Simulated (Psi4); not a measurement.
**B2H4F2 (SMILES [BH2-]1[F+][BH2-][F+]1): SVWN5/cc-pVDZ**

Aim: the vertical ionisation energy of B2H4F2 at SVWN5/cc-pVDZ, from 2 runs. 

The results are computed with Psi4 1.11.

### 1 The molecule

B2H4F2: 8 atoms, total charge 0, spin state singlet. SMILES: `[BH2-]1[F+][BH2-][F+]1`. The shape is that of a PBE0-D4/def2-TZVP optimisation.

Bond lengths: B1–F2 1.538 Å, F2–B3 1.538 Å, B1–F4 1.538 Å, B3–F4 1.538 Å, B1–H5 1.190 Å, B1–H6 1.190 Å, B3–H7 1.190 Å, B3–H8 1.190 Å. Some angles: B1–F2–B3 91.9°, F2–B1–F4 88.1°, F2–B3–F4 88.1°, B1–F4–B3 91.9°, F2–B1–H5 110.0°, F2–B1–H6 110.0°, F4–B1–H5 110.0°, F4–B1–H6 110.0°, F2–B3–H7 110.0°, F2–B3–H8 110.0°.

### 2 Energy and gradient at SVWN5/cc-pVDZ

Input file job.py:

```python
import psi4

psi4.set_memory(2200000000)
psi4.set_num_threads(1)
psi4.set_output_file('run.log', False)

geom = psi4.geometry("""
B     -0.488000     0.947300    -0.293800
F      0.637300     0.536000     0.670600
B      0.488000    -0.947200     0.293900
F     -0.636800    -0.535900    -0.671100
H     -0.036000     1.557300    -1.210300
H     -1.440200     1.308400     0.322000
H      1.440200    -1.309100    -0.321600
H      0.035400    -1.556800     1.210300
symmetry c1
no_reorient
no_com
""")

options = {'basis': 'cc-pVDZ', 'puream': True, 'e_convergence': 1e-09, 'd_convergence': 1e-08, 'scf_type': 'pk', 'dft_radial_points': 99, 'dft_spherical_points': 590}
psi4.set_options(options)

result, w = psi4.gradient('scf', dft_functional={"name": "SVWN5", "x_functionals": {"LDA_X": {}}, "c_functionals": {"LDA_C_VWN": {}}}, return_wfn=True)
psi4.oeprop(w, 'WIBERG_LOWDIN_INDICES', 'MULLIKEN_CHARGES', 'DIPOLE')
print('gradient / Eh bohr^-1')
print(result.np.round(6))
print(f'energy = {w.energy():.10f} Eh')
for k, v in sorted(psi4.core.scalar_variables().items()):
    print(f'{k:45s} {v:18.10f}')
```

Started as:

```bash
python job.py
```

run.log:

```text
[...]
  Running in c1 symmetry.
[...]
  Nuclear repulsion =  118.500675990828697
[...]
  Multiplicity = 1
[...]
  Nalpha       = 16
  Nbeta        = 16
[...]
    Number of basis functions: 76
[...]
   @RKS iter   1:  -249.86923880530551   -3.50616e-01   4.87157e-03 ADIIS/DIIS
[...]
   @RKS iter  10:  -249.97266890660080   -7.56017e-12   6.80842e-09 DIIS
[...]
  @RKS Final Energy:  -249.97266890660080
   => Energetics <=
    Nuclear Repulsion Energy =            118.5006759908286966
    One-Electron Energy =                -581.4682892815055766
    Two-Electron Energy =                 241.6278966501671448
    DFT Exchange-Correlation Energy =     -28.6329522660910740
    Empirical Dispersion Energy =           0.0000000000000000
    VV10 Nonlocal Energy =                  0.0000000000000000
    Total Energy =                       -249.9726689066008021
[...]
  -Total Gradient:
     Atom            X                  Y                   Z
    ------   -----------------  -----------------  -----------------
       1       -0.002030752195     0.003894279831    -0.001193408616
       2       -0.002026533402    -0.001758099343    -0.002150078790
       3        0.001991126836    -0.003855464989     0.001281315043
       4        0.002027355458     0.001735019176     0.002132690254
       5       -0.004709338116    -0.005251459897     0.008655749708
       6        0.008883420713    -0.002847363506    -0.006172809434
       7       -0.008858509752     0.002834971594     0.006136131350
       8        0.004722836092     0.005248055256    -0.008689142616
[...]
 Multipole Moments:
 ------------------------------------------------------------------------------------
     Multipole            Electronic (a.u.)      Nuclear  (a.u.)        Total (a.u.)
 ------------------------------------------------------------------------------------
 L = 1.  Multiply by 2.5417464519 to convert [e a0] to [Debye]
 Dipole X            :         -0.0073598            0.0073699            0.0000101
 Dipole Y            :         -0.0020538            0.0022677            0.0002138
 Dipole Z            :          0.0069019           -0.0068030            0.0000989
 Magnitude           :                                                    0.0002358
[...]
  Mulliken Charges: (a.u.)
   Center  Symbol    Alpha    Beta     Spin     Total
       1     B     2.45707  2.45707  0.00000  0.08587
       2     F     4.53166  4.53166  0.00000 -0.06333
       3     B     2.45709  2.45709  0.00000  0.08583
       4     F     4.53169  4.53169  0.00000 -0.06338
       5     H     0.50561  0.50561  0.00000 -0.01123
       6     H     0.50563  0.50563  0.00000 -0.01125
       7     H     0.50562  0.50562  0.00000 -0.01124
       8     H     0.50563  0.50563  0.00000 -0.01126
   Total alpha = 16.00000, Total beta = 16.00000, Total charge =  0.00000
[...]
```

The script printed:

```text
gradient / Eh bohr^-1
[[-0.002031  0.003894 -0.001193]
 [-0.002027 -0.001758 -0.00215 ]
 [ 0.001991 -0.003855  0.001281]
 [ 0.002027  0.001735  0.002133]
 [-0.004709 -0.005251  0.008656]
 [ 0.008883 -0.002847 -0.006173]
 [-0.008859  0.002835  0.006136]
 [ 0.004723  0.005248 -0.008689]]
energy = -249.9726689066 Eh
CURRENT ENERGY                                   -249.9726689066
CURRENT REFERENCE ENERGY                         -249.9726689066
DD SOLVATION ENERGY                                 0.0000000000
DFT FUNCTIONAL TOTAL ENERGY                      -249.9726689066
DFT TOTAL ENERGY                                 -249.9726689066
DFT VV10 ENERGY                                     0.0000000000
DFT XC ENERGY                                     -28.6329522661
GRID ELECTRONS ALPHA                               16.0000010766
GRID ELECTRONS BETA                                16.0000010766
GRID ELECTRONS TOTAL                               32.0000021531
NUCLEAR REPULSION ENERGY                          118.5006759908
ONE-ELECTRON ENERGY                              -581.4682892815
PCM POLARIZATION ENERGY                             0.0000000000
PE ENERGY                                           0.0000000000
SCF ITERATION ENERGY                             -249.9726689066
SCF ITERATIONS                                     10.0000000000
SCF TOTAL ENERGY                                 -249.9726689066
TWO-ELECTRON ENERGY                               241.6278966502
XC GRID RADIAL POINTS                              99.0000000000
XC GRID SPHERICAL POINTS                          590.0000000000
XC GRID TOTAL POINTS                           443157.0000000000
```

Run time: 18 s. Hardware: 1 thread of AMD EPYC 7R43 (Zen 3), shared host; peak memory 0.55 GiB.

### 3 The doublet cation: a single-point energy at USVWN5/cc-pVDZ

Input file b2f2h4.inp:

```
memory 2200 mb

molecule mol {
  1 2
  B     -0.488000     0.947300    -0.293800
  F      0.637300     0.536000     0.670600
  B      0.488000    -0.947200     0.293900
  F     -0.636800    -0.535900    -0.671100
  H     -0.036000     1.557300    -1.210300
  H     -1.440200     1.308400     0.322000
  H      1.440200    -1.309100    -0.321600
  H      0.035400    -1.556800     1.210300
  symmetry c1
}

set {
  basis                cc-pVDZ
  reference            uks
  puream               true
  e_convergence        1e-09
  d_convergence        1e-08
  scf_type             pk
  dft_radial_points    99
  dft_spherical_points 590
  maxiter              100
}

result, w = energy('scf', dft_functional={"name": "SVWN5", "x_functionals": {"LDA_X": {}}, "c_functionals": {"LDA_C_VWN": {}}}, return_wfn=True)
oeprop(w, 'DIPOLE', 'WIBERG_LOWDIN_INDICES', 'LOWDIN_CHARGES')
```

Started as:

```bash
psi4 -n 1 b2f2h4.inp b2f2h4.out
```

b2f2h4.out:

```text
[...]
  Running in c1 symmetry.
[...]
  Nuclear repulsion =  118.500675990828697
[...]
  Multiplicity = 2
[...]
  Nalpha       = 16
  Nbeta        = 15
[...]
    Number of basis functions: 76
[...]
   @UKS iter   1:  -249.50431493183797    1.43080e-02   4.01114e-03 DIIS/ADIIS
[...]
   @UKS iter  12:  -249.57282905658343   -5.11591e-13   5.93772e-09 DIIS
[...]
   @S^2 Observed:                7.508755523E-01
[...]
    Orbital Energies [Eh]
    ---------------------
    Alpha Occupied:
       1A    -24.452394     2A    -24.452368     3A     -6.774648
       4A     -6.774556     5A     -1.460878     6A     -1.402126
       7A     -0.848099     8A     -0.825436     9A     -0.787575
      10A     -0.759418    11A     -0.689631    12A     -0.685400
      13A     -0.675060    14A     -0.626068    15A     -0.590881
      16A     -0.550271
    Alpha Virtual:
      17A     -0.283974    18A     -0.207200    19A     -0.201094
      20A     -0.156946    21A     -0.108047    22A     -0.083944
      23A     -0.076067    24A     -0.055575    25A     -0.024019
[...]
  @UKS Final Energy:  -249.57282905658343
   => Energetics <=
    Nuclear Repulsion Energy =            118.5006759908286966
    One-Electron Energy =                -572.8413410855716847
    Two-Electron Energy =                 233.0143289912243745
    DFT Exchange-Correlation Energy =     -28.2464929530648341
    Empirical Dispersion Energy =           0.0000000000000000
    VV10 Nonlocal Energy =                  0.0000000000000000
    Total Energy =                       -249.5728290565834300
  UHF NO Occupations:
  HONO-2 :   14  A 1.9998601
  HONO-1 :   15  A 1.9998520
[...]
 Multipole Moments:
 ------------------------------------------------------------------------------------
     Multipole            Electronic (a.u.)      Nuclear  (a.u.)        Total (a.u.)
 ------------------------------------------------------------------------------------
 L = 1.  Multiply by 2.5417464519 to convert [e a0] to [Debye]
 Dipole X            :          0.0008114           -0.0010280           -0.0002166
 Dipole Y            :          0.0002696           -0.0003753           -0.0001057
 Dipole Z            :         -0.0003186            0.0007458            0.0004272
 Magnitude           :                                                    0.0004905
[...]
```

Run time: 22 s. Hardware: 1 thread of AMD EPYC 7R43 (Zen 3), shared host; peak memory 0.55 GiB.

### 4 Results

At SVWN5/cc-pVDZ:

| quantity | value |
| --- | --- |
| singlet B2H4F2: total energy | -249.97267 Eh |
| singlet B2H4F2: dipole moment | 0.00 D |
| singlet B2H4F2: HOMO energy | -7.45 eV |
| singlet B2H4F2: LUMO energy | -1.04 eV |
| singlet B2H4F2: HOMO–LUMO gap | 6.41 eV |
| singlet B2H4F2: largest force on an atom | 0.576 eV/Å |
| doublet cation: total energy | -249.57283 Eh |
| doublet cation: HOMO energy (highest over α and β) | -14.97 eV |
| doublet cation: LUMO energy (lowest over α and β) | -14.35 eV |
| doublet cation: ⟨S²⟩ | 0.751 |
| vertical ionisation energy (to the doublet cation) | 10.880 eV |

**Reading.** Removing an electron at fixed nuclei costs 10.88 eV (251 kcal/mol). The largest force (singlet B2H4F2) is 0.58 eV/Å: the shape isn't a stationary point for this species at this level. −ε(HOMO) before ionisation, 7.45 eV, is 3.43 eV below this ionisation energy. Mulliken charges (singlet B2H4F2) run from -0.06 on F4 to +0.09 on B1.
